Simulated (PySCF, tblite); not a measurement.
**C₃H₈FGaO: geometry, infrared bands and NMR shifts**

Wanted: the infrared bands and NMR shifts of C₃H₈FGaO (`CC(C)[O][GaH][F]`), by calculation.

Programs: tblite 0.8.0 and PySCF 2.14.0, with density-fitted response routines of our own. Each step states its level of theory. These are calculated values for one molecule in the gas phase, unless marked as measured. Atoms count from 0, in the outputs and in this text.

## 1. Starting geometry

14 atoms, charge 0, multiplicity 1; geometry from: force field or distance geometry start.

Bonds of the start (Å): C0–C1 1.49, C1–C2 1.52, C1–O3 1.38, O3–Ga4 2.06, Ga4–F5 1.80, C0–H6 1.13, C0–H7 1.12, C0–H8 1.09, C1–H9 1.10, C2–H10 1.09, C2–H11 1.11, C2–H12 1.11, Ga4–H13 1.48.

## 2. Optimising the geometry with GFN2-xTB

What the job is given:

```
{"job": {"kind": "relax", "xc": "GFN2-xTB", "basis": "xTB"}, "charge": 0, "multiplicity": 1}
C     -0.767500    -1.400000    -0.213000
C     -0.056600    -0.086600    -0.145400
C     -1.083000     0.966700     0.240800
O      0.910600    -0.021200     0.837500
Ga     2.531300     0.533900    -0.300500
F      2.108100     2.202300    -0.841700
H     -1.088100    -1.574700    -1.284300
H     -1.722600    -1.293700     0.368700
H     -0.218500    -2.270500     0.153700
H      0.353600     0.166500    -1.136800
H     -1.298200     0.845500     1.297900
H     -1.950800     0.801000    -0.434300
H     -0.690700     1.978200     0.010600
H      2.971800    -0.847800    -0.580400
```

Launch:

```bash
OMP_NUM_THREADS=1 python probes_run.py task.json out
```

The driver reads the jobs from task.json and runs them one after another.

Output:

```text
step      E/eV     max force
  0    -558.80751    2.953
  1    -559.13858    2.240
  2    -559.37281    1.246
  3    -559.45771    0.858
  4    -559.50963    0.944
  5    -559.56450    0.673
  6    -559.62184    1.029
  7    -559.71226    1.071
  8    -559.78325    0.620
  9    -559.81856    0.422
 10    -559.84659    0.457
 11    -559.87623    0.457
 12    -559.89525    0.378
 13    -559.90692    0.232
 14    -559.91581    0.285
 15    -559.92583    0.322
 16    -559.93753    0.293
 17    -559.94882    0.238
 18    -559.95893    0.256
 19    -559.97024    0.291
 20    -559.98354    0.407
 21    -559.99939    0.425
 22    -560.01824    0.308
 23    -560.03743    0.367
 24    -560.05461    0.384
 25    -560.07078    0.357
 26    -560.08718    0.314
 27    -560.10620    0.384
 28    -560.12746    0.394
 29    -560.14514    0.404
 30    -560.15960    0.323
 31    -560.16673    0.454
 32    -560.18439    0.418
 33    -560.19731    0.297
 34    -560.22414    0.331
 35    -560.23464    0.300
 36    -560.25078    0.270
 37    -560.26646    0.257
 38    -560.27946    0.288
 39    -560.28767    0.260
 40    -560.29599    0.219
 41    -560.30656    0.231
 42    -560.31803    0.279
 43    -560.32630    0.264
 44    -560.33287    0.308
 45    -560.33986    0.259
 46    -560.35113    0.178
 47    -560.35864    0.207
 48    -560.36491    0.181
 49    -560.36776    0.203
 50    -560.37045    0.168
 51    -560.37432    0.099
 52    -560.37684    0.106
 53    -560.37910    0.140
 54    -560.38082    0.121
 55    -560.38295    0.112
 56    -560.38597    0.098
 57    -560.38922    0.116
 58    -560.39146    0.119
 59    -560.39326    0.131
 60    -560.39555    0.142
 61    -560.39880    0.158
 62    -560.40237    0.177
 63    -560.40581    0.120
 64    -560.40811    0.117
 65    -560.40990    0.099
 66    -560.41162    0.093
 67    -560.41310    0.117
 68    -560.41428    0.113
 69    -560.41557    0.087
 70    -560.41692    0.089
 71    -560.41874    0.108
 72    -560.42023    0.103
 73    -560.42164    0.084
 74    -560.42312    0.071
 75    -560.42453    0.084
 76    -560.42543    0.087
 77    -560.42590    0.055
 78    -560.42616    0.045
 79    -560.42637    0.041
 80    -560.42653    0.031
 81    -560.42664    0.025
 82    -560.42672    0.026
 83    -560.42688    0.037
 84    -560.42707    0.045
 85    -560.42730    0.042
 86    -560.42748    0.034
 87    -560.42762    0.040
 88    -560.42780    0.042
 89    -560.42810    0.057
 90    -560.42861    0.083
 91    -560.42939    0.105
 92    -560.43039    0.114
 93    -560.43149    0.088
 94    -560.43236    0.073
 95    -560.43277    0.065
 96    -560.43309    0.037
 97    -560.43323    0.035
 98    -560.43332    0.020
 99    -560.43338    0.021
100    -560.43348    0.031
101    -560.43358    0.033
102    -560.43375    0.038
103    -560.43400    0.056
104    -560.43435    0.065
105    -560.43477    0.057
106    -560.43529    0.064
107    -560.43600    0.073
108    -560.43678    0.080
109    -560.43754    0.083
110    -560.43839    0.079
111    -560.43921    0.075
112    -560.44007    0.091
113    -560.44105    0.077
114    -560.44248    0.078
115    -560.44414    0.136
116    -560.44587    0.181
117    -560.44853    0.166
118    -560.45234    0.208
119    -560.45466    0.100
120    -560.45824    0.100
121    -560.46026    0.320
122    -560.46436    0.134
123    -560.46707    0.119
124    -560.47476    0.167
125    -560.47968    0.243
126    -560.48487    0.129
127    -560.48722    0.162
128    -560.48690    0.256
129    -560.48982    0.228
130    -560.48865    0.162
131    -560.49228    0.078
132    -560.49245    0.082
133    -560.49330    0.066
134    -560.49385    0.051
135    -560.49437    0.050
136    -560.49475    0.044
137    -560.49522    0.065
138    -560.49580    0.072
139    -560.49682    0.076
140    -560.49699    0.087
141    -560.49762    0.066
142    -560.49833    0.066
143    -560.49926    0.083
144    -560.50035    0.093
145    -560.50161    0.077
146    -560.50318    0.075
147    -560.50511    0.068
148    -560.50522    0.187
149    -560.50687    0.093
150    -560.50771    0.062
151    -560.50805    0.060
152    -560.50873    0.041
153    -560.50925    0.055
154    -560.51031    0.061
155    -560.51030    0.184
156    -560.51279    0.040
157    -560.51479    0.043
158    -560.51523    0.185
159    -560.51696    0.046
160    -560.51794    0.054
161    -560.51886    0.151
162    -560.52003    0.052
163    -560.52075    0.045
164    -560.52083    0.112
165    -560.52163    0.053
166    -560.52192    0.031
167    -560.52214    0.034
168    -560.52233    0.029
169    -560.52252    0.028
170    -560.52267    0.027
171    -560.52281    0.019
172    -560.52288    0.020
173    -560.52292    0.013
174    -560.52294    0.008
```

The steps of the relaxation: (not every step is listed)

```tsv
step	energy from step 0 (eV)	largest force (eV/Å)
0	0.0000	2.9529
1	-0.3311	2.2398
2	-0.5653	1.2465
3	-0.6502	0.8583
4	-0.7021	0.9444
5	-0.7570	0.6725
6	-0.8143	1.0285
7	-0.9048	1.0712
8	-0.9757	0.6199
24	-1.2471	0.3844
40	-1.4885	0.2194
56	-1.5785	0.0983
72	-1.6127	0.1029
88	-1.6203	0.0421
104	-1.6268	0.0653
120	-1.6507	0.0998
136	-1.6872	0.0442
152	-1.7012	0.0411
168	-1.7148	0.0286
169	-1.7150	0.0275
170	-1.7152	0.0274
171	-1.7153	0.0192
172	-1.7154	0.0196
173	-1.7154	0.0132
174	-1.7154	0.0081
```

Distances of close pairs at the start and the end, largest changes first:

```tsv
bond	before (Å)	after (Å)	change (Å)
O3–Ga4	2.057	1.728	-0.328
Ga4–F5	1.804	1.753	-0.051
C0–H6	1.132	1.087	-0.045
C1–O3	1.381	1.416	+0.035
C0–C1	1.495	1.526	+0.031
C0–H7	1.123	1.093	-0.031
Ga4–H13	1.477	1.502	+0.025
C2–H11	1.112	1.087	-0.025
```

The final coordinates are the input of the step that follows.

## 3. Infrared spectrum with GFN2-xTB

What the job is given:

```
{"job": {"kind": "ir", "xc": "GFN2-xTB", "basis": "xTB"}, "charge": 0, "multiplicity": 1}
C     -0.752432    -1.342046     0.024632
C     -0.407148    -0.139173    -0.848189
C     -1.041949     1.133365    -0.296269
O      0.997487     0.012530    -0.939436
Ga     2.278701     0.309903     0.181783
F      2.072022     0.536260     1.908205
H     -1.828173    -1.494584     0.063031
H     -0.372443    -1.166063     1.033787
H     -0.278571    -2.236202    -0.376331
H     -0.759466    -0.313280    -1.875860
H     -0.645392     1.317756     0.704766
H     -2.123001     1.032550    -0.245156
H     -0.790667     1.978866    -0.933916
H      3.650356     0.369644    -0.428192
```

Output:

```text
mode    cm-1     km/mol
  1      28.8      1.50
  2      63.1      2.42
  3      90.1     13.59
  4     161.2     35.32
  5     209.1      0.09
  6     246.5      0.84
  7     303.4     40.99
  8     358.8      3.11
  9     432.3     14.54
 10     433.9     28.00
 11     449.7     23.08
 12     486.6    116.01
 13     539.3     20.30
 14     875.5     15.29
 15     941.3      2.78
 16     966.2      0.05
 17     992.8     67.03
 18    1124.1     54.55
 19    1141.1     10.82
 20    1172.8     46.82
 21    1287.3     45.67
 22    1304.7     10.47
 23    1384.0     11.15
 24    1396.7      9.18
 25    1461.8      1.42
 26    1471.7      4.32
 27    1472.7      0.13
 28    1485.3      6.88
 29    1905.2    156.79
 30    2859.6     53.72
 31    2971.2      1.99
 32    2977.1     54.16
 33    3024.0     26.13
 34    3025.1     18.61
 35    3035.2      2.92
 36    3041.3     54.42
```

Which atoms move in the most intense modes:

```tsv
cm⁻¹	km/mol	atoms
487	116.0	Ga4 32 %, O3 26 %, F5 21 %
993	67.0	O3 30 %, C1 14 %, H8 11 %, H12 11 %
1124	54.5	C1 32 %, H9 15 %, O3 11 %
1173	46.8	C1 33 %, H7 11 %, H10 11 %, C2 10 %
1905	156.8	H13 99 %
2860	53.7	H9 93 %
2977	54.2	H10 62 %, H7 31 %
3041	54.4	H11 65 %, H6 27 %
```

## 4. NMR shieldings: PBE0/pcSseg-1

Settings changed since step 3:

```diff
@@ -1,2 +1,2 @@
-{"job": {"kind": "ir", "xc": "GFN2-xTB", "basis": "xTB"}, "charge": 0, "multiplicity": 1}
+{"job": {"kind": "nmr", "xc": "PBE0", "basis": "pcSseg-1"}, "charge": 0, "multiplicity": 1}
 C     -0.752432    -1.342046     0.024632
```

Level: GIAO PBE0/pcSseg-1 NMR shielding, non-relativistic, gas phase.

Output:

```text
coarse grid: 53216 points
cycle   1  E = -2218.0791839316  dE = -5.588e-02  |g| = 1.350e+00  |ddm| = 3.318e+00
cycle   2  E = -2217.5223062486  dE =  5.569e-01  |g| = 2.239e+00  |ddm| = 2.017e+00
cycle   3  E = -2218.2924603641  dE = -7.702e-01  |g| = 3.196e-01  |ddm| = 1.516e+00
cycle   4  E = -2218.3094892818  dE = -1.703e-02  |g| = 1.117e-01  |ddm| = 2.576e-01
cycle   5  E = -2218.3110769575  dE = -1.588e-03  |g| = 4.437e-02  |ddm| = 8.529e-02
cycle   6  E = -2218.3113810142  dE = -3.041e-04  |g| = 6.797e-03  |ddm| = 2.559e-02
cycle   7  E = -2218.3113876278  dE = -6.614e-06  |g| = 1.632e-03  |ddm| = 5.045e-03
final grid: 112704 points
cycle   8  E = -2218.3113882054  dE =  1.756e-07  |g| = 2.087e-03  |ddm| = 2.534e-03
cycle   9  E = -2218.3113876898  dE =  5.156e-07  |g| = 2.784e-03  |ddm| = 2.711e-03
cycle  10  E = -2218.3113888788  dE = -1.189e-06  |g| = 2.590e-04  |ddm| = 1.538e-03
cycle  11  E = -2218.3113888905  dE = -1.164e-08  |g| = 2.873e-05  |ddm| = 1.666e-04
cycle  12  E = -2218.3113888906  dE = -1.050e-10  |g| = 1.133e-05  |ddm| = 2.418e-05
converged SCF energy = -2218.3113888906

GIAO shielding tensors (ppm)
atom      isotropic    diamagn.    paramagn.     s11        s22        s33       span
  0 C      154.784     250.724     -95.940    130.705    148.524    185.122     54.417
  1 C      113.046     242.152    -129.106     85.160     96.044    157.935     72.776
  2 C      154.938     250.699     -95.761    131.018    148.713    185.085     54.067
  3 O      190.379     400.708    -210.330     93.101    222.886    255.149    162.048
  4 Ga    1494.348    2640.388   -1146.040   1248.984   1521.205   1712.854    463.870
  5 F      313.075     477.098    -164.023    181.365    372.537    385.322    203.957
  6 H       30.482      30.449       0.033     26.175     27.891     37.380     11.206
  7 H       30.483      32.085      -1.602     27.548     30.770     33.131      5.584
  8 H       30.033      30.481      -0.448     26.666     27.675     35.758      9.091
  9 H       27.319      29.994      -2.674     23.811     25.913     32.234      8.422
 10 H       30.485      32.055      -1.570     27.473     30.846     33.136      5.663
 11 H       30.492      30.441       0.052     26.163     27.948     37.366     11.202
 12 H       30.019      30.398      -0.379     26.679     27.595     35.783      9.104
 13 H       26.978      27.846      -0.868     19.843     20.688     40.402     20.558
```

Run time: 42 s. Hardware: 1 thread of Arm Neoverse N1, shared host; peak memory 0.82 GiB.

Shifts follow as δ = σ(reference) − σ, with reference shieldings (ppm) from runs at the same level and on the same kind of geometry: 1H TMS 31.72, 13C TMS 186.9, 19F CFCl3 170.9, 17O H2O 336.1. The references are single molecules in the gas phase, so shifts against H2O, NH3, PH3, H3PO4 or CFCl3 are not on the usual liquid scales and can be off by tens of ppm. Atoms listed in one row are averaged.

```tsv
atoms	environment	σ (ppm)	δ (ppm)
C1	sp3 CH bonded to O	113.0	73.9
C0, C2	methyl carbon	154.9	32.1
H13	hydrogen on a Ga bonded to F, O	26.98	4.74
H9	hydrogen on an sp3 CH bonded to O	27.32	4.40
H6, H7, H8, H10, H11, H12	hydrogen on a methyl carbon	30.33	1.38
O3	oxygen bonded to C, Ga	190.4	145.7
Ga4	Ga bonded to F, O, H	1494	–
F5	fluorine bonded to Ga	313.1	-142.1
```

The run also stored atomic charges by several schemes (e):

```tsv
atoms	Mulliken	IAO	Hirshfeld	ESP fit
C0, C2	-0.27	-0.43	-0.13	-0.63
C1	0.02	0.12	0.05	0.77
O3	-0.72	-0.60	-0.27	-0.78
Ga4	1.00	1.03	0.59	1.10
F5	-0.50	-0.54	-0.31	-0.49
```

Mayer bond orders: C0–C1 1.03, C1–C2 1.03, C1–O3 0.86, O3–Ga4 0.92, Ga4–F5 0.81.

## 5. Summary of results

| quantity | value |
| --- | --- |
| strongest single infrared mode (GFN2-xTB) | 1905 cm⁻¹, 157 km/mol |
| zero-point energy (GFN2-xTB) | 64.5 kcal/mol |
| 13C shifts against TMS (PBE0/pcSseg-1, means over atoms taken as alike) | 73.9, 32.1 ppm |
| 1H shifts against TMS (PBE0/pcSseg-1, means over atoms taken as alike) | 4.74, 4.40, 1.38 ppm |
| 17O shifts against H2O (PBE0/pcSseg-1) | 145.7 ppm |
| 19F shifts against CFCl3 (PBE0/pcSseg-1) | -142.1 ppm |
| shieldings of Ga (PBE0/pcSseg-1) | Ga4 1494.3 ppm |

Over 174 steps the energy fell by 1.715 eV; of the close pairs, O3–Ga4 changed most, 2.057 to 1.728 Å. All 36 modes are real, so the xTB geometry is a minimum. The strongest single mode, at 1905 cm⁻¹, moves mainly H13. GFN2-xTB is a fitted tight-binding method: band positions and strengths are rough. Its intensities can rank the bands wrongly. The most deshielded carbon is C1 (sp3 CH bonded to O), at 73.9 ppm: deshielded by the electronegative neighbour. At PBE0/pcSseg-1: The widest tensor belongs to Ga4: span 464 ppm, with a paramagnetic part of -1146 ppm. Spin-orbit coupling is left out, which matters for shieldings and couplings at and beside the heavy atoms.
